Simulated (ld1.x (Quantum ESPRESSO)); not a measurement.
# Zinc: generating and testing an ultrasoft potential

Aim: build the potential from the settings below, then test how well it stands in for the atom: other configurations, scattering, ghost states and the plane-wave cutoff that it needs.

Program: ld1.x (Quantum ESPRESSO) 7.5. Reference atom: PBE, scalar-relativistic, spherical and spin-unpolarised. All values are calculated.

## 1. The atom and the settings

The settings as typed:

```json
{"element": "zinc (Zn, Z = 30)", "type": "ultrasoft", "frozen core": "[Ar]", "valence charge": "12", "reference configuration": "3d10 4s2 4p0", "partial waves": "4s (bound): rcut 1.55, rcutus 1.70 bohr; 4s channel at -0.05 Ry: rcut 1.55, rcutus 1.70 bohr; 4p (bound, empty): rcut 1.90, rcutus 2.55 bohr; 4p channel at 5 Ry: rcut 1.90, rcutus 2.55 bohr; 3d (bound): rcut 0.80, rcutus 1.10 bohr; 3d channel at 2.4 Ry: rcut 0.80, rcutus 1.10 bohr", "local potential": "all-electron potential smoothed inside 2.50 bohr (lloc = -2)", "core correction": "not asked for", "augmentation charge": "PSQ, inside the norm-conserving radii"}
```

The outer shells as boxes (Hund's rule for the drawing; the calculation is spin-unpolarised):

```
[Ar] core
3d [↑↓][↑↓][↑↓][↑↓][↑↓]
4s [↑↓]
4p [  ][  ][  ]
```

An earlier all-electron run gives the scale for the radii.

All-electron outer shells of the reference configuration (PBE, scalar-relativistic, ld1.x):

```csv
shell,level (eV),outermost node (bohr),outermost maximum (bohr)
3s,-129.23,0.28,0.59
3p,-83.40,0.25,0.59
3d,-10.14,–,0.57
4s,-5.98,0.85,2.09
4p,-1.12,0.92,3.08
```

## 2. Generation

Contents of Zn.in:

```
 &input
   title='Zn', zed=30., rel=1, dft='PBE', iswitch=3,
   config='[Ar] 3d10 4s2 4p0',
   nld=3, rlderiv=2.75, eminld=-3.0, emaxld=5.0, deld=0.02
 /
 &inputp
   pseudotype=3, tm=.true., lloc=-2, rcloc=2.50,
   nlcc=.false.,
   which_augfun='PSQ', rmatch_augfun_nc=.true.,
   file_pseudopw='Zn.UPF', file_wfcaegen='ae.wfc', file_wfcncgen='nc.wfc', file_beta='beta', file_chi='chi', file_wfcusgen='us.wfc'
 /
6
4S  1  0   2.00   0.00  1.55  1.70  0.0
4S  1  0   0.00  -0.05  1.55  1.70  0.0
4P  2  1   0.00   0.00  1.90  2.55  0.0
4P  2  1   0.00   5.00  1.90  2.55  0.0
3D  3  2  10.00   0.00  0.80  1.10  0.0
3D  3  2   0.00   2.40  0.80  1.10  0.0
 &test
   configts(1)='3d10 4s2 4p0'
 /
```

Run with:

```console
$ ld1.x < Zn.in > Zn.out
```

What the program wrote to Zn.out (without the banner and most projector matrices):

```text
     Program LD1 v.7.5
     --------------------------- All-electron run ----------------------------

     Zn
     scalar relativistic calculation

     atomic number is 30.00
     dft =PBE   lsd =0 sic =0 latt =0  beta=0.20 tr2=1.0E-14
     Exchange-correlation= PBE
                           (   1   4   3   4   0   0   0)
     mesh =1201 r(mesh) =  99.36527 a.u. xmin = -7.00 dx = 0.01250
     1 Ry =  13.60569312 eV, c = 137.03599908

     n l     nl                  e(Ry)          e(Ha)          e(eV)
     1 0     1S 1( 2.00)      -700.1289      -350.0645     -9525.7391
     2 0     2S 1( 2.00)       -85.1358       -42.5679     -1158.3320
     2 1     2P 1( 6.00)       -73.7947       -36.8974     -1004.0284
     3 0     3S 1( 2.00)        -9.4984        -4.7492      -129.2320
     3 1     3P 1( 6.00)        -6.1299        -3.0650       -83.4022
     3 2     3D 1(10.00)        -0.7453        -0.3726       -10.1401
     4 0     4S 1( 2.00)        -0.4394        -0.2197        -5.9784
     4 1     4P 1( 0.00)        -0.0820        -0.0410        -1.1157

     final scf error:  2.0E-15 reached in  27 iterations

     Etot =   -3592.040867 Ry,   -1796.020433 Ha,  -48872.205716 eV

     Ekin =    3649.231452 Ry,    1824.615726 Ha,   49650.323265 eV
     Encl =   -8655.752198 Ry,   -4327.876099 Ha, -117767.508157 eV
     Eh   =    1557.506062 Ry,     778.753031 Ha,   21190.949512 eV
     Exc  =    -143.026182 Ry,     -71.513091 Ha,   -1945.970336 eV

     normalization and overlap integrals

     s(1S/1S) =  1.000000  <r> =   0.0503  <r2> =    0.0034  r(max) =   0.0329
     s(2S/2S) =  1.000000  <r> =   0.2262  <r2> =    0.0604  r(max) =   0.1894
     s(2P/2P) =  1.000000  <r> =   0.1983  <r2> =    0.0482  r(max) =   0.1513
     s(3S/3S) =  1.000000  <r> =   0.6810  <r2> =    0.5360  r(max) =   0.5908
     s(3P/3P) =  1.000000  <r> =   0.7133  <r2> =    0.6015  r(max) =   0.5908
     s(3D/3D) =  1.000000  <r> =   0.9115  <r2> =    1.1324  r(max) =   0.5691
     s(4S/4S) =  1.000000  <r> =   2.6547  <r2> =    8.2934  r(max) =   2.0882
     s(4P/4P) =  1.000000  <r> =   4.3426  <r2> =   23.2889  r(max) =   3.0765

     ------------------------ End of All-electron run ------------------------

     --------------------- Generating US pseudopotential ---------------------

      Generating local potential from pseudized AE potential:
      Matching radius rcloc =   2.5000
      Enforcing V''(0)=0 (lloc=-2)

      Local pseudo, rcloc= 2.519 Estimated cut-off energy=     4.89 Ry
      Wfc-us  4S rcutus= 1.688  Estimated cut-off energy=    14.57 Ry
      Wfc-us  4S rcutus= 1.688  Estimated cut-off energy=    15.01 Ry
      Wfc-us  4P rcutus= 2.519  Estimated cut-off energy=    11.52 Ry
      Wfc-us  4P rcutus= 2.519  Estimated cut-off energy=    26.14 Ry
      Wfc-us  3D rcutus= 1.104  Estimated cut-off energy=    94.71 Ry
      Wfc-us  3D rcutus= 1.104  Estimated cut-off energy=   144.94 Ry

     Q pseudized with Bessel functions
     Expected ecutrho=     658.3352 due to l1=  2   l2=  2

     ------------------- End of pseudopotential generation -------------------

     [... the all-electron block is printed once more ...]


     Computing logarithmic derivative in   2.76647
     Computing logarithmic derivative in   2.76647
     Computing the partial wave expansion
     R is outside the sphere for l=    0 j= 0.00
     R is outside the sphere for l=    0 j= 0.00
     R is outside the sphere for l=    1 j= 0.00
     R is outside the sphere for l=    1 j= 0.00
     R is outside the sphere for l=    2 j= 0.00
     R is outside the sphere for l=    2 j= 0.00

     ---------------------- Testing the pseudopotential ----------------------

     Zn
     scalar relativistic calculation

     atomic number is 30.00   valence charge is 12.00
     dft =PBE   lsd =0 sic =0 latt =0  beta=0.20 tr2=1.0E-14
     mesh =1201 r(mesh) =  99.36527 xmin = -7.00 dx = 0.01250

     n l     nl             e AE (Ry)        e PS (Ry)    De AE-PS (Ry)
     3 2     3D   1(10.00)       -0.74529       -0.74529        0.00000
     1 0     4S   1( 2.00)       -0.43941       -0.43941        0.00000
     2 1     4P   1( 0.00)       -0.08200       -0.08200        0.00000

     eps = 6.9E-15  iter =  4

     Etot =   -3592.040867 Ry,   -1796.020433 Ha,  -48872.205716 eV
     Etotps =  -125.562439 Ry,     -62.781220 Ha,   -1708.364015 eV

     Ekin =      77.592783 Ry,      38.796392 Ha,    1055.703596 eV
     Encl =    -240.431694 Ry,    -120.215847 Ha,   -3271.239844 eV
     Ehrt =     122.701886 Ry,      61.350943 Ha,    1669.444206 eV
     Ecxc =     -18.203143 Ry,      -9.101572 Ha,    -247.666382 eV
     Epseu=     -67.222271 Ry,     -33.611136 Ha,    -914.605591 eV

     ---------------------- End of pseudopotential test ----------------------
```

It took 1.6 s on 1 thread, shared host. This counts the later configuration tests of the new file too.

Partial waves on a coarse radial grid (AE all-electron, PS pseudo):

```tsv
r (bohr)	4s AE	4s PS	4p AE	4p PS
0.128	0.1552	0.0118	0.0916	0.0035
0.255	0.0302	0.0272	-0.0117	0.0138
0.382	-0.1998	0.0494	-0.1205	0.0304
0.510	-0.2774	0.0810	-0.1575	0.0529
0.638	-0.2190	0.1232	-0.1354	0.0801
0.765	-0.0929	0.1753	-0.0819	0.1108
0.893	0.0541	0.2367	-0.0153	0.1442
1.020	0.1941	0.3039	0.0527	0.1787
1.148	0.3175	0.3744	0.1178	0.2138
1.275	0.4188	0.4431	0.1768	0.2479
1.402	0.4990	0.5066	0.2294	0.2806
1.530	0.5603	0.5615	0.2759	0.3115
1.658	0.6045	0.6045	0.3162	0.3400
1.785	0.6339	0.6339	0.3506	0.3657
1.912	0.6514	0.6514	0.3799	0.3887
2.040	0.6589	0.6589	0.4047	0.4092
2.168	0.6583	0.6583	0.4253	0.4272
2.295	0.6510	0.6510	0.4420	0.4425
2.422	0.6386	0.6386	0.4553	0.4554
2.550	0.6219	0.6219	0.4657	0.4657
2.678	0.6021	0.6021	0.4733	0.4733
2.805	0.5801	0.5801	0.4785	0.4785
2.932	0.5565	0.5565	0.4815	0.4815
3.060	0.5317	0.5317	0.4827	0.4827
3.188	0.5062	0.5062	0.4822	0.4822
3.315	0.4808	0.4808	0.4803	0.4803
```

## 3. Configuration tests

Contents of Zn.test.in:

```
 &input
   title='Zn', zed=30., rel=1, dft='PBE', iswitch=2,
   config='[Ar] 3d10 4s2 4p0'
 /
 &test
   file_pseudo='Zn.UPF', nconf=8,
   configts(1)='3d10 4s2 4p0',
   configts(2)='3d10 4s1 4p0',
   configts(3)='3d10 4s0 4p0',
   configts(4)='3d9 4s0 4p0',
   configts(5)='3d9 4s2 4p1',
   configts(6)='3d10 4s1 4p1',
   configts(7)='3d10 4s0 4p1',
   configts(8)='3d10 4s1.5 4p0'
 /
```

Run with:

```console
$ ld1.x < Zn.test.in > Zn.test.out
```

Zn.test.out, the pseudopotential blocks, each with the warnings that came before it:

```text
     ---------------------- Testing the pseudopotential ----------------------

     Zn
     scalar relativistic calculation

     atomic number is 30.00   valence charge is 12.00
     dft =PBE   lsd =0 sic =0 latt =0  beta=0.20 tr2=1.0E-14
     mesh =1201 r(mesh) =  99.36527 xmin = -7.00 dx = 0.01250

     n l     nl             e AE (Ry)        e PS (Ry)    De AE-PS (Ry)
     3 2     3D   1(10.00)       -0.74529       -0.74529        0.00000
     1 0     4S   1( 2.00)       -0.43941       -0.43941        0.00000
     2 1     4P   1( 0.00)       -0.08200       -0.08200        0.00000

     eps = 6.9E-15  iter =  4

     Etot =   -3592.040867 Ry,   -1796.020433 Ha,  -48872.205716 eV
     Etotps =  -125.562439 Ry,     -62.781220 Ha,   -1708.364015 eV

     Ekin =      77.592783 Ry,      38.796392 Ha,    1055.703596 eV
     Encl =    -240.431694 Ry,    -120.215847 Ha,   -3271.239844 eV
     Ehrt =     122.701886 Ry,      61.350943 Ha,    1669.444206 eV
     Ecxc =     -18.203143 Ry,      -9.101572 Ha,    -247.666382 eV
     Epseu=     -67.222271 Ry,     -33.611136 Ha,    -914.605591 eV

     ---------------------- End of pseudopotential test ----------------------

     ---------------------- Testing the pseudopotential ----------------------

     Zn
     scalar relativistic calculation

     atomic number is 30.00   valence charge is 12.00
     dft =PBE   lsd =0 sic =0 latt =0  beta=0.20 tr2=1.0E-14
     mesh =1201 r(mesh) =  99.36527 xmin = -7.00 dx = 0.01250

     n l     nl             e AE (Ry)        e PS (Ry)    De AE-PS (Ry)
     3 2     3D   1(10.00)       -1.45234       -1.45082       -0.00152
     1 0     4S   1( 1.00)       -1.02881       -1.02698       -0.00182
     2 1     4P   1( 0.00)       -0.57164       -0.57113       -0.00051

     eps = 1.4E-15  iter =  9

     Etot =   -3591.314101 Ry,   -1795.657050 Ha,  -48862.317563 eV
     Etotps =  -124.836236 Ry,     -62.418118 Ha,   -1698.483511 eV
     dEtot_ae =       0.726766 Ry
     dEtot_ps =       0.726204 Ry,   Delta E=       0.000562 Ry

     Ekin =      77.958044 Ry,      38.979022 Ha,    1060.673220 eV
     Encl =    -231.828490 Ry,    -115.914245 Ha,   -3154.187288 eV
     Ehrt =     114.641965 Ry,      57.320983 Ha,    1559.783399 eV
     Ecxc =     -17.788106 Ry,      -8.894053 Ha,    -242.019505 eV
     Epseu=     -67.819649 Ry,     -33.909825 Ha,    -922.733336 eV

     ---------------------- End of pseudopotential test ----------------------

     ---------------------- Testing the pseudopotential ----------------------

     Zn
     scalar relativistic calculation

     atomic number is 30.00   valence charge is 12.00
     dft =PBE   lsd =0 sic =0 latt =0  beta=0.20 tr2=1.0E-14
     mesh =1201 r(mesh) =  99.36527 xmin = -7.00 dx = 0.01250

     n l     nl             e AE (Ry)        e PS (Ry)    De AE-PS (Ry)
     3 2     3D   1(10.00)       -2.26787       -2.26102       -0.00685  !
     1 0     4S   1( 0.00)       -1.69262       -1.68349       -0.00913  !
     2 1     4P   1( 0.00)       -1.15083       -1.14611       -0.00472

     eps = 1.6E-15  iter =  7

     Etot =   -3589.958585 Ry,   -1794.979293 Ha,  -48843.874834 eV
     Etotps =  -123.485448 Ry,     -61.742724 Ha,   -1680.105115 eV
     dEtot_ae =       2.082281 Ry
     dEtot_ps =       2.076991 Ry,   Delta E=       0.005291 Ry

     Ekin =      78.398062 Ry,      39.199031 Ha,    1066.659978 eV
     Encl =    -221.925606 Ry,    -110.962803 Ha,   -3019.451698 eV
     Ehrt =     106.087653 Ry,      53.043826 Ha,    1443.396048 eV
     Ecxc =     -17.357229 Ry,      -8.678615 Ha,    -236.157132 eV
     Epseu=     -68.688328 Ry,     -34.344164 Ha,    -934.552312 eV

     ---------------------- End of pseudopotential test ----------------------

     Warning: n=3, l=2 expected 0 nodes, found 1
     ---------------------- Testing the pseudopotential ----------------------

     Zn
     scalar relativistic calculation

     atomic number is 30.00   valence charge is 12.00
     dft =PBE   lsd =0 sic =0 latt =0  beta=0.20 tr2=1.0E-14
     mesh =1201 r(mesh) =  99.36527 xmin = -7.00 dx = 0.01250

     n l     nl             e AE (Ry)        e PS (Ry)    De AE-PS (Ry)
     3 2     3D   1( 9.00)       -3.72772       -3.74144        0.01373  !
     1 0     4S   1( 0.00)       -2.61361       -2.59752       -0.01609  !
     2 1     4P   1( 0.00)       -1.95828       -1.93841       -0.01987  !

     eps = 1.6E-16  iter =  9

     Etot =   -3586.979404 Ry,   -1793.489702 Ha,  -48803.341013 eV
     Etotps =  -120.504996 Ry,     -60.252498 Ha,   -1639.554001 eV
     dEtot_ae =       5.061462 Ry
     dEtot_ps =       5.057443 Ry,   Delta E=       0.004020 Ry

     Ekin =      74.917256 Ry,      37.458628 Ha,    1019.301199 eV
     Encl =    -205.223513 Ry,    -102.611757 Ha,   -2792.208143 eV
     Ehrt =      91.650968 Ry,      45.825484 Ha,    1246.974946 eV
     Ecxc =     -16.085932 Ry,      -8.042966 Ha,    -218.860250 eV
     Epseu=     -65.763776 Ry,     -32.881888 Ha,    -894.761754 eV

     ---------------------- End of pseudopotential test ----------------------

     ---------------------- Testing the pseudopotential ----------------------

     Zn
     scalar relativistic calculation

     atomic number is 30.00   valence charge is 12.00
     dft =PBE   lsd =0 sic =0 latt =0  beta=0.20 tr2=1.0E-14
     mesh =1201 r(mesh) =  99.36527 xmin = -7.00 dx = 0.01250

     n l     nl             e AE (Ry)        e PS (Ry)    De AE-PS (Ry)
     3 2     3D   1( 9.00)       -1.33743       -1.35780        0.02038  !
     1 0     4S   1( 2.00)       -0.63629       -0.63833        0.00204
     2 1     4P   1( 1.00)       -0.19071       -0.18938       -0.00133

     eps = 3.0E-16  iter = 14

     Etot =   -3591.140966 Ry,   -1795.570483 Ha,  -48859.961944 eV
     Etotps =  -124.653959 Ry,     -62.326980 Ha,   -1696.003519 eV
     dEtot_ae =       0.899901 Ry
     dEtot_ps =       0.908480 Ry,   Delta E=      -0.008579 Ry

     Ekin =      74.768854 Ry,      37.384427 Ha,    1017.282082 eV
     Encl =    -233.931018 Ry,    -116.965509 Ha,   -3182.793645 eV
     Ehrt =     116.211882 Ry,      58.105941 Ha,    1581.143206 eV
     Ecxc =     -17.479882 Ry,      -8.739941 Ha,    -237.825909 eV
     Epseu=     -64.223796 Ry,     -32.111898 Ha,    -873.809253 eV

     ---------------------- End of pseudopotential test ----------------------

     ---------------------- Testing the pseudopotential ----------------------

     Zn
     scalar relativistic calculation

     atomic number is 30.00   valence charge is 12.00
     dft =PBE   lsd =0 sic =0 latt =0  beta=0.20 tr2=1.0E-14
     mesh =1201 r(mesh) =  99.36527 xmin = -7.00 dx = 0.01250

     n l     nl             e AE (Ry)        e PS (Ry)    De AE-PS (Ry)
     3 2     3D   1(10.00)       -0.90727       -0.90804        0.00077
     1 0     4S   1( 1.00)       -0.54398       -0.54305       -0.00094
     2 1     4P   1( 1.00)       -0.15440       -0.15435       -0.00004

     eps = 1.9E-15  iter =  9

     Etot =   -3591.667036 Ry,   -1795.833518 Ha,  -48867.119490 eV
     Etotps =  -125.188978 Ry,     -62.594489 Ha,   -1703.282811 eV
     dEtot_ae =       0.373831 Ry
     dEtot_ps =       0.373462 Ry,   Delta E=       0.000369 Ry

     Ekin =      78.129865 Ry,      39.064932 Ha,    1063.010966 eV
     Encl =    -238.414594 Ry,    -119.207297 Ha,   -3243.795807 eV
     Ehrt =     120.836787 Ry,      60.418393 Ha,    1644.068241 eV
     Ecxc =     -18.068567 Ry,      -9.034284 Ha,    -245.835378 eV
     Epseu=     -67.672468 Ry,     -33.836234 Ha,    -920.730833 eV

     ---------------------- End of pseudopotential test ----------------------

     ---------------------- Testing the pseudopotential ----------------------

     Zn
     scalar relativistic calculation

     atomic number is 30.00   valence charge is 12.00
     dft =PBE   lsd =0 sic =0 latt =0  beta=0.20 tr2=1.0E-14
     mesh =1201 r(mesh) =  99.36527 xmin = -7.00 dx = 0.01250

     n l     nl             e AE (Ry)        e PS (Ry)    De AE-PS (Ry)
     3 2     3D   1(10.00)       -1.58374       -1.58343       -0.00030
     1 0     4S   1( 0.00)       -1.11084       -1.10669       -0.00416
     2 1     4P   1( 1.00)       -0.63824       -0.63681       -0.00143

     eps = 2.7E-15  iter =  9

     Etot =   -3590.849298 Ry,   -1795.424649 Ha,  -48855.993599 eV
     Etotps =  -124.373393 Ry,     -62.186696 Ha,   -1692.186212 eV
     dEtot_ae =       1.191569 Ry
     dEtot_ps =       1.189047 Ry,   Delta E=       0.002522 Ry

     Ekin =      78.615032 Ry,      39.307516 Ha,    1069.612001 eV
     Encl =    -230.196788 Ry,    -115.098394 Ha,   -3131.986853 eV
     Ehrt =     113.204499 Ry,      56.602250 Ha,    1540.225678 eV
     Ecxc =     -17.675833 Ry,      -8.837916 Ha,    -240.491954 eV
     Epseu=     -68.320304 Ry,     -34.160152 Ha,    -929.545085 eV

     ---------------------- End of pseudopotential test ----------------------

     ---------------------- Testing the pseudopotential ----------------------

     Zn
     scalar relativistic calculation

     atomic number is 30.00   valence charge is 12.00
     dft =PBE   lsd =0 sic =0 latt =0  beta=0.20 tr2=1.0E-14
     mesh =1201 r(mesh) =  99.36527 xmin = -7.00 dx = 0.01250

     n l     nl             e AE (Ry)        e PS (Ry)    De AE-PS (Ry)
     3 2     3D   1(10.00)       -1.08333       -1.08286       -0.00047
     1 0     4S   1( 1.50)       -0.72323       -0.72272       -0.00051
     2 1     4P   1( 0.00)       -0.31180       -0.31175       -0.00004

     eps = 8.0E-15  iter =  7

     Etot =   -3591.751244 Ry,   -1795.875622 Ha,  -48868.265197 eV
     Etotps =  -125.272887 Ry,     -62.636444 Ha,   -1704.424458 eV
     dEtot_ae =       0.289623 Ry
     dEtot_ps =       0.289552 Ry,   Delta E=       0.000071 Ry

     Ekin =      77.763523 Ry,      38.881761 Ha,    1058.026629 eV
     Encl =    -236.318454 Ry,    -118.159227 Ha,   -3215.276371 eV
     Ehrt =     118.767696 Ry,      59.383848 Ha,    1615.916820 eV
     Ecxc =     -18.000862 Ry,      -9.000431 Ha,    -244.914206 eV
     Epseu=     -67.484789 Ry,     -33.742395 Ha,    -918.177330 eV

     ---------------------- End of pseudopotential test ----------------------
```

The tests as a table, with energies relative to 3d10 4s2 4p0. A star marks tests that logged a warning.

| valence configuration | charge | ΔE all-electron (eV) | error AE − PS (meV) |
| --- | --- | --- | --- |
| 3d10 4s1 4p0 | +1 | 9.888 | +7.6 |
| 3d10 4s0 4p0 | +2 | 28.331 | +72 |
| 3d9 4s0 4p0 * | +3 | 68.865 | +55 |
| 3d9 4s2 4p1 | 0 | 12.244 | -117 |
| 3d10 4s1 4p1 | 0 | 5.086 | +5.0 |
| 3d10 4s0 4p1 | +1 | 16.212 | +34 |
| 3d10 4s1.5 4p0 | +0.5 | 3.941 | +1.0 |

## 4. Scattering by logarithmic derivatives

Taken from the files of the generation run. The phase is arctan(r·u′/u) with u = r·R, unwrapped, with energies in Ry. A pole is an energy at which the radial function vanishes at the test radius. The pseudo phase is shifted by a multiple of π to meet the all-electron one at the reference energy. Levels narrower than the energy grid can be missing from the poles. The last column is the largest difference on the grid between −1 and +1 Ry.

| channel | radius (bohr) | reference (Ry) | poles AE | poles PS | window around the reference with phases within 0.05 rad (Ry) | largest difference near zero (rad) |
| --- | --- | --- | --- | --- | --- | --- |
| s | 2.77 | -0.44 | 0.63 | 0.63 | the whole range | 0.000 |
| p | 2.77 | -0.08 | 1.62 | 1.61 | the whole range | 0.001 |
| d | 2.77 | -0.75 | -0.70, 3.42 | -0.70, 3.43 | the whole range | 0.004 |

Phases (rad) along the scan:

```tsv
E (Ry)	d AE	d PS	p AE	p PS
-3.00	1.371	1.371	1.348	1.347
-2.52	1.354	1.354	1.324	1.323
-2.04	1.331	1.331	1.291	1.290
-1.56	1.297	1.297	1.241	1.240
-1.08	1.219	1.219	1.154	1.153
-0.60	-1.754	-1.753	0.962	0.962
-0.12	-1.923	-1.923	0.324	0.324
0.36	-2.071	-2.070	-0.931	-0.932
0.84	-2.402	-2.398	-1.359	-1.360
1.32	-3.350	-3.345	-1.513	-1.515
1.80	-4.198	-4.197	-1.600	-1.602
2.28	-4.484	-4.484	-1.668	-1.670
2.76	-4.612	-4.612	-1.736	-1.739
3.24	-4.689	-4.688	-1.827	-1.831
3.72	-4.747	-4.746	-1.988	-1.993
4.20	-4.801	-4.797	-2.419	-2.426
4.68	-4.861	-4.854	-3.593	-3.595
```

## 5. Plane-wave convergence, by spherical Bessel functions

This step uses the generator's waves and projectors in a separate script. Basis: spherical Bessel functions vanishing at 20 bohr, q² up to the cutoff; potential fixed at the reference.

All-electron valence levels (Ry): 4s -0.4394, 4p -0.0820, 3d -0.7453. The lowest levels of each channel (Ry) by cutoff; the last column sums, over occupied levels, occupation times the distance from the level at 400 Ry. A positive value at high cutoff is not a bound level.

```tsv
cutoff (Ry)	s #1	p #1	d #1	f #1	Σ f·Δε (mRy)
8	-0.4274	-0.0819	0.0655	0.1145	8132.4
21	-0.4393	-0.0820	0.0641	0.1145	8094.9
45	-0.4395	-0.0820	-0.4515	0.1145	2938.0
80	-0.4395	-0.0820	-0.7405	0.1145	48.5
120	-0.4395	-0.0820	-0.7444	0.1145	9.0
140	-0.4395	-0.0820	-0.7451	0.1145	2.4
200	-0.4395	-0.0820	-0.7453	0.1145	0.7
260	-0.4395	-0.0820	-0.7453	0.1145	0.2
400	-0.4395	-0.0820	-0.7453	0.1145	0.0
```

The sum stays within 10 mRy from 120 Ry and within 1 mRy from 200 Ry. The sum leaves out empty levels, which can need more. Ghost test: no level below the all-electron spectrum of its channel (s, p, d, f tested).

## 6. Summary of results

| quantity | value |
| --- | --- |
| cutoffs for 10 and 1 mRy, occupied levels | 120 Ry and 200 Ry |
| bound ghosts | none found |
| largest test error (AE − PS) | -117 meV, for 3d9 4s2 4p1 |
| largest phase difference near zero energy, channels read | 0.004 rad |
| lowest eigenvalue of the overlap (Bessel basis) | 0.470 (s) |
| density cutoff estimated by the generator | 658 Ry |

By total energies transferability is poor: the largest error is 117 meV on 12.2 eV, for 3d9 4s2 4p1. The potential is hard: the looser tolerance needs 120 Ry. The slowest occupied level is 3d: taken alone it needs 120 Ry to come within 1 mRy, against 15 Ry for 4s. The Bessel-basis test finds no level below the valence levels. Near zero energy the phases of the channels with partial waves agree within 0.004 rad.
